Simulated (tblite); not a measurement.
# CH7BN2 (SMILES BC(N)N), step by step

Wanted: energy and gradient (IPEA1-xTB), then energy and forces (IPEA1-xTB), then energy and forces (IPEA1-xTB) of CH7BN2. The setting varied is the electronic temperature. The job is set up through a Python script.

The results are computed with tblite 0.8.0.

3 further runs of the same task are left out: 3 set aside as unsound or not needed.

## (1) The molecule

CH7BN2: 11 atoms, total charge 0, spin state singlet. As SMILES, `BC(N)N`. The coordinates come from a GFN2-xTB relaxation. This is one conformer, not always the lowest.

Bond lengths: B1–C2 1.574 Å, C2–N3 1.452 Å, C2–N4 1.466 Å, B1–H5 1.168 Å, B1–H6 1.168 Å, C2–H7 1.132 Å, N3–H8 1.014 Å, N3–H9 1.012 Å, N4–H10 1.014 Å, N4–H11 1.015 Å. Some angles: B1–C2–N3 117.6°, B1–C2–N4 120.8°, N3–C2–N4 106.1°, B1–C2–H7 95.4°, N3–C2–H7 111.2°, N4–C2–H7 104.3°, C2–B1–H5 119.5°, C2–B1–H6 119.4°, C2–N3–H8 110.3°, C2–N3–H9 111.1°.

## (2) Energy and gradient at IPEA1-xTB (electronic temperature 50 K) (run 1)

File input.xyz:

```xyz
11

B     -0.996280     1.053070    -0.188430
C      0.199420     0.064040     0.077010
N      0.021230    -0.944360     1.106160
N      0.880590    -0.605010    -1.035010
H     -1.116230     1.540000    -1.242940
H     -1.671640     1.387780     0.703570
H      0.927410     0.864110     0.409730
H      0.914120    -1.359900     1.349540
H     -0.396600    -0.546860     1.937490
H      0.876980    -0.006190    -1.853500
H      0.361000    -1.446690    -1.263620
```

File xtb_job.py:

```python
import json
import numpy as np
from tblite.interface import Calculator
from tblite.interface import symbols_to_numbers

symbols = list(map(str, np.loadtxt("input.xyz", skiprows=2, usecols=0, dtype=str, ndmin=1)))
numbers = np.array(symbols_to_numbers(symbols))
positions = np.loadtxt("input.xyz", skiprows=2, usecols=(1, 2, 3), ndmin=2) / 0.52917721

tb = Calculator("IPEA1-xTB", numbers, positions, charge=0, uhf=0)
tb.set("temperature", 50 * 3.166811563e-6)  # kB T in hartree
result = tb.singlepoint()

print(f"E(total): {result.get('energy'):.8f} Eh")
eps = np.atleast_2d(result.get("orbital-energies")) * 27.211386
occ = np.atleast_2d(result.get("orbital-occupations"))
filled = occ.sum(axis=0) if eps.shape[0] == 1 else occ[0]
homo = np.nonzero(filled > 0.5)[0].max()
print("  MO   occupation   energy/eV")
for i in range(max(0, homo - 4), min(eps.shape[1], homo + 5)):
    print(f"{i + 1:4d} {filled[i]:10.4f} {eps[0, i]:12.4f}")
mu = result.get("dipole") * 2.541746
print(f"Dipole moment: {np.linalg.norm(mu):.4f} D, components " + " ".join(f"{c:.4f}" for c in mu))
q = result.get("charges")
g = result.get("gradient")
print("atom     charge      dE/dx        dE/dy        dE/dz   (Eh/bohr)")
for i, s in enumerate(symbols):
    print(f"{s:<2}{i + 1:<3} {q[i]:9.4f} {g[i, 0]:12.7f} {g[i, 1]:12.7f} {g[i, 2]:12.7f}")
print(f"gradient norm {np.linalg.norm(g):.6f} Eh/bohr")
out = {k: np.asarray(result.get(k)).tolist() for k in ("energy", "gradient", "charges", "dipole", "orbital-energies", "orbital-occupations")}
out.update(symbols=symbols, positions=(positions * 0.529177210903).tolist())
json.dump(out, open("results.json", "w"))
```

On the command line:

```console
$ python xtb_job.py
```

The log of the run:

```text
------------------------------------------------------------
  cycle        total energy    energy error   density error
------------------------------------------------------------
      1     -15.24059775164  -1.5458650E+01   5.5623187E-01
      2     -15.50163723127  -2.6103948E-01   2.8080482E-01
      3     -15.48476747208   1.6869759E-02   1.5436730E-01
      4     -15.52442998233  -3.9662510E-02   4.4846657E-02
      5     -15.53429532239  -9.8653401E-03   4.2391643E-03
      6     -15.53433322049  -3.7898092E-05   9.6710211E-04
      7     -15.53433399095  -7.7046493E-07   4.2997431E-04
      8     -15.53433456093  -5.6998280E-07   1.5698740E-04
      9     -15.53433458610  -2.5167848E-08   6.1758580E-05
     10     -15.53433460031  -1.4210658E-08   1.0548359E-05
------------------------------------------------------------

 total:                                   0.011 sec
E(total): -15.53433460 Eh
  MO   occupation   energy/eV
   8     2.0000     -14.6927
   9     2.0000     -14.3754
  10     2.0000     -13.8613
  11     2.0000     -11.5937
  12     2.0000     -10.9255
  13     0.0000      -7.2189
  14     0.0000      -5.6992
  15     0.0000      -4.5348
  16     0.0000      -3.5676
Dipole moment: 1.2041 D, components 0.7548 0.7632 0.5455
atom     charge      dE/dx        dE/dy        dE/dz   (Eh/bohr)
B 1     -0.0491   -0.0154606    0.0138989   -0.0019689
C 2      0.0740    0.0012455    0.0083750    0.0032398
N 3     -0.3327   -0.0002629   -0.0070489    0.0102322
N 4     -0.3347    0.0086618   -0.0036773   -0.0078190
H 5     -0.0223    0.0007480   -0.0063562    0.0119728
H 6     -0.0247    0.0075179   -0.0039498   -0.0106049
H 7      0.0849    0.0031721   -0.0022829   -0.0035392
H 8      0.1518   -0.0047055    0.0020988   -0.0023170
H 9      0.1523    0.0022042   -0.0022234   -0.0071919
H 10     0.1500   -0.0035962   -0.0030558    0.0053415
H 11     0.1505    0.0004758    0.0042217    0.0026546
gradient norm 0.037262 Eh/bohr
```

It took 0.24 s on 1 thread of Intel Xeon at 2.70GHz, shared host.

## (3) Energy and gradient at IPEA1-xTB (run 2)

File geom.xyz:

```xyz
11

B     -0.996280     1.053070    -0.188430
C      0.199420     0.064040     0.077010
N      0.021230    -0.944360     1.106160
N      0.880590    -0.605010    -1.035010
H     -1.116230     1.540000    -1.242940
H     -1.671640     1.387780     0.703570
H      0.927410     0.864110     0.409730
H      0.914120    -1.359900     1.349540
H     -0.396600    -0.546860     1.937490
H      0.876980    -0.006190    -1.853500
H      0.361000    -1.446690    -1.263620
```

File calc.py:

```python
# IPEA1-xTB energy and gradient
import json
import numpy as np
from tblite.interface import Calculator
from tblite.interface import symbols_to_numbers

symbols = list(map(str, np.loadtxt("geom.xyz", skiprows=2, usecols=0, dtype=str, ndmin=1)))
numbers = np.array(symbols_to_numbers(symbols))
positions = np.loadtxt("geom.xyz", skiprows=2, usecols=(1, 2, 3), ndmin=2) / 0.5291772

calc = Calculator("IPEA1-xTB", numbers, positions, charge=0, uhf=0)
calc.set("temperature", 300 * 3.166811563e-6)
result = calc.singlepoint()

print(f"Energy: {result.get('energy') * 627.5095:.8f} kcal/mol")
eps = np.atleast_2d(result.get("orbital-energies")) * 27.211386
occ = np.atleast_2d(result.get("orbital-occupations"))
filled = occ.sum(axis=0) if eps.shape[0] == 1 else occ[0]
homo = np.nonzero(filled > 0.5)[0].max()
print(f"HOMO {eps[0, homo]:.4f} eV")
if homo + 1 < eps.shape[1]:
    print(f"LUMO {eps[0, homo + 1]:.4f} eV, gap {eps[0, homo + 1] - eps[0, homo]:.4f} eV")
mu = result.get("dipole") * 2.541746
print(f"dipole: {np.linalg.norm(mu):.4f} D, components " + " ".join(f"{c:.4f}" for c in mu))
q = result.get("charges")
g = result.get("gradient")
print("atom     charge      dE/dx        dE/dy        dE/dz   (Eh/bohr)")
for i, s in enumerate(symbols):
    print(f"{s:<2}{i + 1:<3} {q[i]:9.4f} {g[i, 0]:12.7f} {g[i, 1]:12.7f} {g[i, 2]:12.7f}")
print(f"gradient norm {np.linalg.norm(g):.6f} Eh/bohr")
out = {k: np.asarray(result.get(k)).tolist() for k in ("energy", "gradient", "charges", "dipole", "orbital-energies", "orbital-occupations")}
out.update(symbols=symbols, positions=(positions * 0.529177210903).tolist())
json.dump(out, open("results.json", "w"))
```

On the command line:

```console
$ python calc.py
```

The log of the run:

```text
------------------------------------------------------------
  cycle        total energy    energy error   density error
------------------------------------------------------------
      1     -15.24059773737  -1.5458650E+01   5.5623187E-01
      2     -15.50163722573  -2.6103949E-01   2.8080481E-01
      3     -15.48476746537   1.6869760E-02   1.5436731E-01
      4     -15.52442998180  -3.9662516E-02   4.4846661E-02
      5     -15.53429532347  -9.8653417E-03   4.2391645E-03
      6     -15.53433322157  -3.7898099E-05   9.6710214E-04
      7     -15.53433399203  -7.7046508E-07   4.2997431E-04
      8     -15.53433456202  -5.6998276E-07   1.5698741E-04
      9     -15.53433458719  -2.5167845E-08   6.1758590E-05
     10     -15.53433460140  -1.4210668E-08   1.0548358E-05
------------------------------------------------------------

 total:                                   0.009 sec
Energy: -9747.94253855 kcal/mol
HOMO -10.9255 eV
LUMO -7.2189 eV, gap 3.7066 eV
dipole: 1.2041 D, components 0.7548 0.7632 0.5455
atom     charge      dE/dx        dE/dy        dE/dz   (Eh/bohr)
B 1     -0.0491   -0.0154606    0.0138989   -0.0019689
C 2      0.0740    0.0012455    0.0083750    0.0032398
N 3     -0.3327   -0.0002629   -0.0070489    0.0102322
N 4     -0.3347    0.0086618   -0.0036773   -0.0078190
H 5     -0.0223    0.0007480   -0.0063562    0.0119728
H 6     -0.0247    0.0075179   -0.0039498   -0.0106049
H 7      0.0849    0.0031721   -0.0022829   -0.0035392
H 8      0.1518   -0.0047055    0.0020988   -0.0023170
H 9      0.1523    0.0022041   -0.0022234   -0.0071919
H 10     0.1500   -0.0035962   -0.0030558    0.0053415
H 11     0.1505    0.0004758    0.0042217    0.0026546
gradient norm 0.037262 Eh/bohr
```

Wall time 0.27 s (1 thread of Intel Xeon at 2.70GHz, shared host).

## (4) Energy and forces at IPEA1-xTB (electronic temperature 1000 K) (run 3)

File molecule.xyz:

```xyz
11
start geometry
B     -0.996280     1.053070    -0.188430
C      0.199420     0.064040     0.077010
N      0.021230    -0.944360     1.106160
N      0.880590    -0.605010    -1.035010
H     -1.116230     1.540000    -1.242940
H     -1.671640     1.387780     0.703570
H      0.927410     0.864110     0.409730
H      0.914120    -1.359900     1.349540
H     -0.396600    -0.546860     1.937490
H      0.876980    -0.006190    -1.853500
H      0.361000    -1.446690    -1.263620
```

File calc.py:

```python
# IPEA1-xTB energy and gradient
import json
import numpy as np
from tblite.interface import Calculator
from tblite.interface import symbols_to_numbers

symbols = list(map(str, np.loadtxt("molecule.xyz", skiprows=2, usecols=0, dtype=str, ndmin=1)))
numbers = np.array(symbols_to_numbers(symbols))
positions = np.loadtxt("molecule.xyz", skiprows=2, usecols=(1, 2, 3), ndmin=2) / 0.52917721

xtb = Calculator("IPEA1-xTB", numbers, positions, charge=0, uhf=0)
xtb.set("temperature", 1000 * 3.166811563e-6)  # kelvin to hartree
res = xtb.singlepoint()

print(f"Energy: {res.get('energy') * 627.5095:.8f} kcal/mol")
eps = np.atleast_2d(res.get("orbital-energies")) * 27.211386
occ = np.atleast_2d(res.get("orbital-occupations"))
filled = occ.sum(axis=0) if eps.shape[0] == 1 else occ[0]
homo = np.nonzero(filled > 0.5)[0].max()
print("  MO   occupation   energy/eV")
for i in range(max(0, homo - 4), min(eps.shape[1], homo + 5)):
    print(f"{i + 1:4d} {filled[i]:10.4f} {eps[0, i]:12.4f}")
mu = res.get("dipole") * 2.541746
print(f"dipole: {np.linalg.norm(mu):.4f} D, components " + " ".join(f"{c:.4f}" for c in mu))
q = res.get("charges")
g = res.get("gradient")
print("atom     charge      dE/dx        dE/dy        dE/dz   (Eh/bohr)")
for i, s in enumerate(symbols):
    print(f"{s:<2}{i + 1:<3} {q[i]:9.4f} {g[i, 0]:12.7f} {g[i, 1]:12.7f} {g[i, 2]:12.7f}")
print(f"gradient norm {np.linalg.norm(g):.6f} Eh/bohr")
out = {k: np.asarray(res.get(k)).tolist() for k in ("energy", "gradient", "charges", "dipole", "orbital-energies", "orbital-occupations")}
out.update(symbols=symbols, positions=(positions * 0.529177210903).tolist())
json.dump(out, open("results.json", "w"))
```

On the command line:

```console
$ python calc.py
```

The log of the run:

```text
------------------------------------------------------------
  cycle        total energy    energy error   density error
------------------------------------------------------------
      1     -15.24059775164  -1.5458650E+01   5.5623187E-01
      2     -15.50163723010  -2.6103948E-01   2.8080482E-01
      3     -15.48476747283   1.6869757E-02   1.5436730E-01
      4     -15.52442998270  -3.9662510E-02   4.4846656E-02
      5     -15.53429532238  -9.8653397E-03   4.2391648E-03
      6     -15.53433322049  -3.7898107E-05   9.6710236E-04
      7     -15.53433399096  -7.7046539E-07   4.2997435E-04
      8     -15.53433456094  -5.6998285E-07   1.5698744E-04
      9     -15.53433458611  -2.5167859E-08   6.1758590E-05
     10     -15.53433460032  -1.4210666E-08   1.0548356E-05
------------------------------------------------------------

 total:                                   0.007 sec
Energy: -9747.94253788 kcal/mol
  MO   occupation   energy/eV
   8     2.0000     -14.6927
   9     2.0000     -14.3754
  10     2.0000     -13.8613
  11     2.0000     -11.5937
  12     2.0000     -10.9255
  13     0.0000      -7.2189
  14     0.0000      -5.6992
  15     0.0000      -4.5348
  16     0.0000      -3.5676
dipole: 1.2041 D, components 0.7548 0.7632 0.5455
atom     charge      dE/dx        dE/dy        dE/dz   (Eh/bohr)
B 1     -0.0491   -0.0154606    0.0138989   -0.0019689
C 2      0.0740    0.0012455    0.0083750    0.0032398
N 3     -0.3327   -0.0002629   -0.0070489    0.0102322
N 4     -0.3347    0.0086618   -0.0036773   -0.0078190
H 5     -0.0223    0.0007480   -0.0063562    0.0119728
H 6     -0.0247    0.0075179   -0.0039498   -0.0106049
H 7      0.0849    0.0031721   -0.0022829   -0.0035392
H 8      0.1518   -0.0047055    0.0020988   -0.0023170
H 9      0.1523    0.0022042   -0.0022234   -0.0071919
H 10     0.1500   -0.0035962   -0.0030558    0.0053415
H 11     0.1505    0.0004758    0.0042217    0.0026546
gradient norm 0.037262 Eh/bohr
```

Wall time 0.23 s (1 thread of Intel Xeon at 2.70GHz, shared host).

## (5) Summary of results

| quantity | value |
| --- | --- |
| run 1, IPEA1-xTB: total energy | -15.53433 Eh |
| run 1, IPEA1-xTB: dipole moment | 1.20 D |
| run 1, IPEA1-xTB: HOMO energy | -10.93 eV |
| run 1, IPEA1-xTB: LUMO energy | -7.22 eV |
| run 1, IPEA1-xTB: HOMO–LUMO gap | 3.71 eV |
| run 1, IPEA1-xTB: largest force on an atom | 1.074 eV/Å |

Mulliken charges (run 1, IPEA1-xTB) run from -0.33 on N4 to +0.15 on H9. The largest force (run 3, IPEA1-xTB) is 1.07 eV/Å: the shape isn't a stationary point for this species at this level. The largest force (run 2, IPEA1-xTB) is 1.07 eV/Å: the shape isn't a stationary point for this species at this level. The largest force (run 1, IPEA1-xTB) is 1.07 eV/Å: the shape isn't a stationary point for this species at this level. Mulliken charges (run 3, IPEA1-xTB) run from -0.33 on N4 to +0.15 on H9.
